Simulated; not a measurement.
# Alloy of GaAs and AlAs (20 of 32 Ga sites exchanged), 64 atoms

Wanted: the relaxed alloy cell and its gap (PBEsol, HSE06 and r²SCAN).

All numbers are computed with an electronic-structure code (PAW, plane waves).

### 1 Starting point

64 atoms (12 Ga, 20 Al, 32 As); a = 11.337 Å, b = 11.337 Å, c = 11.337 Å, α = 90.00°, β = 90.00°, γ = 90.00°. All atoms were shaken off their sites by about 0.02 Å along each axis.

The runs, in order: (2) PBEsol cell relaxation at the single k point (½, ½, ½), on 1 × NVIDIA GB300 with 8 threads of Arm Neoverse-V2; (3) HSE06 single point at the Γ point alone, on 1 × NVIDIA GB300 with 8 threads of Arm Neoverse-V2; (4) r²SCAN single point at the Γ point alone, on 1 × NVIDIA GB300 with 8 threads of Arm Neoverse-V2.

### 2 Relaxing cell and atoms with PBEsol

File in.yaml:

```yaml
crystal:
  lattice:
    - [11.337482, 0.000000, 0.000000]
    - [0.000000, 11.337482, 0.000000]
    - [0.000000, 0.000000, 11.337482]
  atoms:
    - { symbol: Ga, position: [0.001270, 0.994543, 0.999235] }
    - { symbol: Ga, position: [0.002841, 0.499498, 0.997244] }
    - { symbol: Ga, position: [0.501900, 0.000151, 0.499363] }
    - { symbol: Ga, position: [0.500392, 0.499050, 0.501435] }
    - { symbol: Ga, position: [0.249758, 0.250834, 0.998698] }
    - { symbol: Ga, position: [0.248089, 0.747803, 0.501159] }
    - { symbol: Ga, position: [0.747414, 0.249980, 0.999554] }
    - { symbol: Ga, position: [0.252566, 0.497366, 0.248168] }
    - { symbol: Ga, position: [0.749784, 0.001283, 0.247458] }
    - { symbol: Ga, position: [0.002110, 0.250242, 0.251390] }
    - { symbol: Ga, position: [0.998039, 0.747836, 0.247849] }
    - { symbol: Ga, position: [0.000766, 0.751942, 0.746406] }
    - { symbol: Al, position: [0.001728, 0.000537, 0.503823] }
    - { symbol: Al, position: [0.997896, 0.500726, 0.498668] }
    - { symbol: Al, position: [0.502241, 0.999914, 0.999557] }
    - { symbol: Al, position: [0.502008, 0.500238, 0.000244] }
    - { symbol: Al, position: [0.249393, 0.249047, 0.500441] }
    - { symbol: Al, position: [0.248453, 0.749672, 0.004706] }
    - { symbol: Al, position: [0.751780, 0.247745, 0.502425] }
    - { symbol: Al, position: [0.749561, 0.751729, 0.001001] }
    - { symbol: Al, position: [0.751592, 0.748531, 0.503889] }
    - { symbol: Al, position: [0.248687, 0.999826, 0.244455] }
    - { symbol: Al, position: [0.251310, 0.997374, 0.748794] }
    - { symbol: Al, position: [0.249367, 0.499026, 0.749181] }
    - { symbol: Al, position: [0.751759, 0.998971, 0.748863] }
    - { symbol: Al, position: [0.750583, 0.500326, 0.248931] }
    - { symbol: Al, position: [0.749050, 0.503029, 0.749433] }
    - { symbol: Al, position: [0.997220, 0.251613, 0.747421] }
    - { symbol: Al, position: [0.501869, 0.250150, 0.250851] }
    - { symbol: Al, position: [0.500694, 0.251793, 0.749550] }
    - { symbol: Al, position: [0.500435, 0.747427, 0.249303] }
    - { symbol: Al, position: [0.500982, 0.754342, 0.751407] }
    - { symbol: As, position: [0.124168, 0.127396, 0.122520] }
    - { symbol: As, position: [0.124837, 0.123639, 0.623443] }
    - { symbol: As, position: [0.125561, 0.624359, 0.123942] }
    - { symbol: As, position: [0.125258, 0.628421, 0.623298] }
    - { symbol: As, position: [0.625667, 0.125941, 0.126064] }
    - { symbol: As, position: [0.627372, 0.123722, 0.624101] }
    - { symbol: As, position: [0.624803, 0.626734, 0.123787] }
    - { symbol: As, position: [0.627123, 0.624707, 0.623658] }
    - { symbol: As, position: [0.377579, 0.377069, 0.126291] }
    - { symbol: As, position: [0.373349, 0.376796, 0.623263] }
    - { symbol: As, position: [0.374164, 0.875986, 0.124223] }
    - { symbol: As, position: [0.374399, 0.874524, 0.625185] }
    - { symbol: As, position: [0.871761, 0.375879, 0.122966] }
    - { symbol: As, position: [0.875724, 0.374264, 0.622989] }
    - { symbol: As, position: [0.876850, 0.876199, 0.126637] }
    - { symbol: As, position: [0.873534, 0.874684, 0.628008] }
    - { symbol: As, position: [0.373922, 0.124699, 0.380121] }
    - { symbol: As, position: [0.374120, 0.125302, 0.875690] }
    - { symbol: As, position: [0.377596, 0.624158, 0.375152] }
    - { symbol: As, position: [0.377215, 0.623546, 0.874616] }
    - { symbol: As, position: [0.875293, 0.123356, 0.374161] }
    - { symbol: As, position: [0.877324, 0.123553, 0.873833] }
    - { symbol: As, position: [0.875159, 0.625387, 0.376809] }
    - { symbol: As, position: [0.875479, 0.623564, 0.875289] }
    - { symbol: As, position: [0.124101, 0.375407, 0.376186] }
    - { symbol: As, position: [0.124889, 0.376704, 0.875747] }
    - { symbol: As, position: [0.127998, 0.873686, 0.375209] }
    - { symbol: As, position: [0.126836, 0.875495, 0.873897] }
    - { symbol: As, position: [0.625581, 0.373962, 0.371215] }
    - { symbol: As, position: [0.626135, 0.373332, 0.876341] }
    - { symbol: As, position: [0.623289, 0.875263, 0.374458] }
    - { symbol: As, position: [0.625928, 0.873594, 0.877057] }
kpoints:
  mp_grid: { grid: [1, 1, 1], shift: [0.5, 0.5, 0.5] }
hamiltonian:
  xc: pbesol
scf:
  occupations: { method: fermi_dirac, width: 0.01 }
relax:
  f_tol: 0.03
  max_steps: 80
  escape_saddle: false
  adjacent_minimum: "off"
  cell: { fix: [shape] }
output:
  forces: true
  eigenvalues: true
  populations: true
```

From the report of the run (the log itself wasn't saved):

| item | value |
| --- | --- |
| plane waves | 28545 |
| k points | 1 |
| bands | 418 |
| electrons | 696 |
| SCF iterations of the last step | 6 |
| free energy (eV) | -209446.8425 |
| E at zero smearing (eV) | -209446.8425 |
| Fermi energy (eV) | 7.464 |
| largest force (eV/Å) | 0.009 on atom 18 |
| pressure (GPa) | 0.00 |

It took 5.8 s on 1 × NVIDIA GB300 with 8 threads of Arm Neoverse-V2, shared host; peak host memory 2.2 GiB.

Step by step (solves on a freshly chosen basis count as rows, and their energies jump a little):

| accepted step | energy change (eV) | largest force component (eV/Å) | SCF cycles | pressure (GPa) |
| --- | --- | --- | --- | --- |
| 1 | 0.000 | 0.745 | 8 | 0.44 |
| 2 | -0.413 | 0.145 | 6 | 0.12 |
| 3 | -0.440 | 0.008 | 6 | 0.00 |
| 4 | -0.440 | 0.008 | 6 | 0.00 |

Largest shifts, less the median shift:

| atom | shift (Å) | dx | dy | dz |
| --- | --- | --- | --- | --- |
| As49 | 0.067 | 0.019 | 0.000 | -0.065 |
| Ga1 | 0.065 | -0.011 | 0.064 | 0.004 |
| Al22 | 0.062 | 0.024 | -0.004 | 0.057 |
| Al18 | 0.061 | 0.019 | 0.003 | -0.058 |
| Al32 | 0.058 | -0.007 | -0.051 | -0.027 |
| Al21 | 0.054 | -0.011 | 0.018 | -0.050 |
| Al13 | 0.054 | -0.013 | -0.011 | -0.051 |
| Al28 | 0.049 | 0.037 | -0.018 | 0.027 |

|  | before | after | change |
| --- | --- | --- | --- |
| a (Å) | 11.337 | 11.356 | +0.16 % |
| b (Å) | 11.337 | 11.356 | +0.16 % |
| c (Å) | 11.337 | 11.356 | +0.16 % |
| volume (Å³/atom) | 22.770 | 22.881 | +0.49 % |

Bond lengths by pair after relaxation (within a distance cut, which drops stretched bonds):

| pair | count | mean (Å) | spread (Å) | least | most |
| --- | --- | --- | --- | --- | --- |
| Al–As | 80 | 2.459 | 0.002 | 2.454 | 2.462 |
| As–Ga | 48 | 2.458 | 0.002 | 2.454 | 2.461 |

At the single k point (½, ½, ½) the filled levels end at 6.393 eV and the empty ones begin at 8.534 eV, a spacing of 2.14 eV.

### 3 HSE06 on the final geometry

File in.yaml:

```yaml
crystal:
  lattice:
    - [11.355811, 0.000000, 0.000000]
    - [0.000000, 11.355811, 0.000000]
    - [0.000000, 0.000000, 11.355811]
  atoms:
    - { symbol: Ga, position: [0.000198, 0.000125, 0.999936] }
    - { symbol: Ga, position: [0.000554, 0.499652, 0.999897] }
    - { symbol: Ga, position: [0.500541, 0.999745, 0.499600] }
    - { symbol: Ga, position: [0.499894, 0.500106, 0.499855] }
    - { symbol: Ga, position: [0.249934, 0.250124, 0.000015] }
    - { symbol: Ga, position: [0.250259, 0.749629, 0.499838] }
    - { symbol: Ga, position: [0.750871, 0.249783, 0.000130] }
    - { symbol: Ga, position: [0.249993, 0.499445, 0.249829] }
    - { symbol: Ga, position: [0.750914, 0.000461, 0.249722] }
    - { symbol: Ga, position: [0.000456, 0.249785, 0.249027] }
    - { symbol: Ga, position: [0.000535, 0.749777, 0.249678] }
    - { symbol: Ga, position: [0.000502, 0.750023, 0.749983] }
    - { symbol: Al, position: [0.000463, 0.999473, 0.499672] }
    - { symbol: Al, position: [0.000364, 0.500122, 0.499266] }
    - { symbol: Al, position: [0.500545, 0.000054, 0.999831] }
    - { symbol: Al, position: [0.500283, 0.499780, 0.999904] }
    - { symbol: Al, position: [0.250662, 0.249779, 0.499609] }
    - { symbol: Al, position: [0.250027, 0.749849, 0.999918] }
    - { symbol: Al, position: [0.750120, 0.249980, 0.499653] }
    - { symbol: Al, position: [0.750559, 0.749945, 0.999877] }
    - { symbol: Al, position: [0.750534, 0.750031, 0.499821] }
    - { symbol: Al, position: [0.250700, 0.999395, 0.249827] }
    - { symbol: Al, position: [0.249906, 0.000249, 0.749536] }
    - { symbol: Al, position: [0.250655, 0.500483, 0.750000] }
    - { symbol: Al, position: [0.750162, 0.999574, 0.750084] }
    - { symbol: Al, position: [0.750185, 0.500238, 0.249803] }
    - { symbol: Al, position: [0.750694, 0.499562, 0.749647] }
    - { symbol: Al, position: [0.000331, 0.249955, 0.750111] }
    - { symbol: Al, position: [0.500458, 0.249922, 0.250233] }
    - { symbol: Al, position: [0.500430, 0.249926, 0.750000] }
    - { symbol: Al, position: [0.500354, 0.750145, 0.249872] }
    - { symbol: Al, position: [0.500261, 0.749791, 0.749365] }
    - { symbol: As, position: [0.125585, 0.124628, 0.124791] }
    - { symbol: As, position: [0.125153, 0.125186, 0.624599] }
    - { symbol: As, position: [0.125246, 0.624635, 0.124955] }
    - { symbol: As, position: [0.125335, 0.624949, 0.624929] }
    - { symbol: As, position: [0.625606, 0.125171, 0.124930] }
    - { symbol: As, position: [0.625381, 0.124687, 0.624964] }
    - { symbol: As, position: [0.625307, 0.624989, 0.124848] }
    - { symbol: As, position: [0.625461, 0.624802, 0.624686] }
    - { symbol: As, position: [0.375270, 0.374699, 0.125003] }
    - { symbol: As, position: [0.375236, 0.375029, 0.625019] }
    - { symbol: As, position: [0.375390, 0.874823, 0.124610] }
    - { symbol: As, position: [0.375228, 0.874966, 0.624572] }
    - { symbol: As, position: [0.875279, 0.375061, 0.124809] }
    - { symbol: As, position: [0.875598, 0.374791, 0.624566] }
    - { symbol: As, position: [0.875594, 0.875023, 0.125004] }
    - { symbol: As, position: [0.875245, 0.874877, 0.625061] }
    - { symbol: As, position: [0.375470, 0.124619, 0.374753] }
    - { symbol: As, position: [0.375098, 0.125074, 0.874887] }
    - { symbol: As, position: [0.375018, 0.624754, 0.374726] }
    - { symbol: As, position: [0.375428, 0.625175, 0.874882] }
    - { symbol: As, position: [0.875653, 0.125138, 0.374693] }
    - { symbol: As, position: [0.875156, 0.124801, 0.874847] }
    - { symbol: As, position: [0.875221, 0.625166, 0.374502] }
    - { symbol: As, position: [0.875609, 0.624758, 0.874824] }
    - { symbol: As, position: [0.125325, 0.374511, 0.374574] }
    - { symbol: As, position: [0.125598, 0.375166, 0.874687] }
    - { symbol: As, position: [0.125578, 0.874481, 0.374618] }
    - { symbol: As, position: [0.125228, 0.875091, 0.874929] }
    - { symbol: As, position: [0.625210, 0.375326, 0.374882] }
    - { symbol: As, position: [0.625701, 0.374725, 0.875040] }
    - { symbol: As, position: [0.625775, 0.875194, 0.374631] }
    - { symbol: As, position: [0.625225, 0.874671, 0.874696] }
kpoints:
  mp_grid: { grid: [1, 1, 1] }
hamiltonian:
  xc: hse06
scf:
  occupations: { method: fermi_dirac, width: 0.01 }
output:
  forces: true
  eigenvalues: true
  populations: true
  eigenstates: { kpoints: [[0, 0, 0]], e_range: [-6.0, 6.0], localisation: true }
```

The log of this run was not kept. Its report gave:

| item | value |
| --- | --- |
| plane waves | 28545 |
| k points | 1 |
| bands | 418 |
| electrons | 696 |
| SCF iterations | 22 |
| outer exchange loops | 2 |
| free energy (eV) | -211621.6183 |
| E at zero smearing (eV) | -211621.6183 |
| Fermi energy (eV) | 7.553 |
| largest force (eV/Å) | 0.060 on atom 59 |

It took 40 s on 1 × NVIDIA GB300 with 8 threads of Arm Neoverse-V2, shared host; peak host memory 4.9 GiB.

At the Γ point alone the filled levels end at 6.512 eV and the empty ones begin at 8.590 eV, a spacing of 2.08 eV.

The states next to the gap (eigenstates.tsv), from the top filled level:

| level (eV) | spin | filling | atoms sharing it | main element | its share | largest atom |
| --- | --- | --- | --- | --- | --- | --- |
| 0.00 | both | 2.00 | 51.0 | As | 0.75 | – |
| 0.00 | both | 2.00 | 50.9 | As | 0.75 | – |
| 0.00 | both | 2.00 | 50.8 | As | 0.75 | – |
| 2.08 | both | 0.00 | 56.3 | Al | 0.45 | – |
| 2.09 | both | 0.00 | 57.4 | Al | 0.45 | – |
| 2.09 | both | 0.00 | 57.6 | Al | 0.44 | – |
| 2.21 | both | 0.00 | 47.3 | As | 0.44 | – |
| 2.29 | both | 0.00 | 45.4 | As | 0.44 | – |

Forces by HSE06 reach 0.06 eV/Å at most on these atoms (on As59).

### 4 r²SCAN on the same atoms

Edit in.yaml of step 3 so:

```diff
@@ -73,3 +73,3 @@
 hamiltonian:
-  xc: hse06
+  xc: r2scan
 scf:
```

From the report of the run (the log itself wasn't saved):

| item | value |
| --- | --- |
| plane waves | 37193 |
| k points | 1 |
| bands | 418 |
| electrons | 696 |
| SCF iterations | 9 |
| free energy (eV) | -211989.5605 |
| E at zero smearing (eV) | -211989.5605 |
| Fermi energy (eV) | 7.618 |
| largest force (eV/Å) | 0.036 on atom 50 |

It took 6.6 s on 1 × NVIDIA GB300 with 8 threads of Arm Neoverse-V2, shared host; peak host memory 4.1 GiB.

At the Γ point alone the filled levels end at 6.736 eV and the empty ones begin at 8.496 eV, a spacing of 1.76 eV.

The states next to the gap (eigenstates.tsv), from the top filled level:

| level (eV) | spin | filling | atoms sharing it | main element | its share | largest atom |
| --- | --- | --- | --- | --- | --- | --- |
| 0.00 | both | 2.00 | 50.5 | As | 0.75 | – |
| 0.00 | both | 2.00 | 50.4 | As | 0.75 | – |
| 0.00 | both | 2.00 | 50.4 | As | 0.75 | – |
| 1.76 | both | 0.00 | 55.5 | Al | 0.45 | – |
| 1.77 | both | 0.00 | 57.4 | Al | 0.44 | – |
| 1.77 | both | 0.00 | 57.9 | Al | 0.43 | – |
| 1.83 | both | 0.00 | 45.3 | As | 0.43 | – |
| 1.89 | both | 0.00 | 44.4 | As | 0.44 | – |

Forces by r²SCAN reach 0.04 eV/Å at most on these atoms (on As50).

### 5 Results

| level | time | k points | top filled to lowest empty (eV) |
| --- | --- | --- | --- |
| PBEsol, relaxation | 5.8 s (GPU) | (½, ½, ½) | 2.14 |
| HSE06 | 40 s (GPU) | Γ | 2.08 |
| r²SCAN | 6.6 s (GPU) | Γ | 1.76 |

```
     quantity                                                                         value
   relaxation                                              4 recorded steps, 0.44 eV gained
largest shift                                                0.07 Å (As49 and others alike)
 relaxed cell  a = 11.356 Å, b = 11.356 Å, c = 11.356 Å, α = 90.00°, β = 90.00°, γ = 90.00°
   mean bonds                                                    Al–As 2.459, As–Ga 2.458 Å
```

**In words.** The relaxation lowers the energy by 0.44 eV; the largest shift is 0.07 Å (As49 and others alike), while the volume changes by +0.5 %. The mean lengths differ by only 0.00 Å, over all coordinations together. At the same k points, r²SCAN gives a spacing 0.32 eV smaller than the 2.08 eV of HSE06. The relaxation ran on other k points, so part of any difference from the later rows can come from the mesh. Exact exchange costs time: HSE06 ran about 6.1 times as long as r²SCAN on the same kind of device. Spin–orbit coupling is left out, which matters for the band edges of the heavier elements here. With one k point the spacing samples only the states that fold onto it, so it can exceed the gap over the zone.
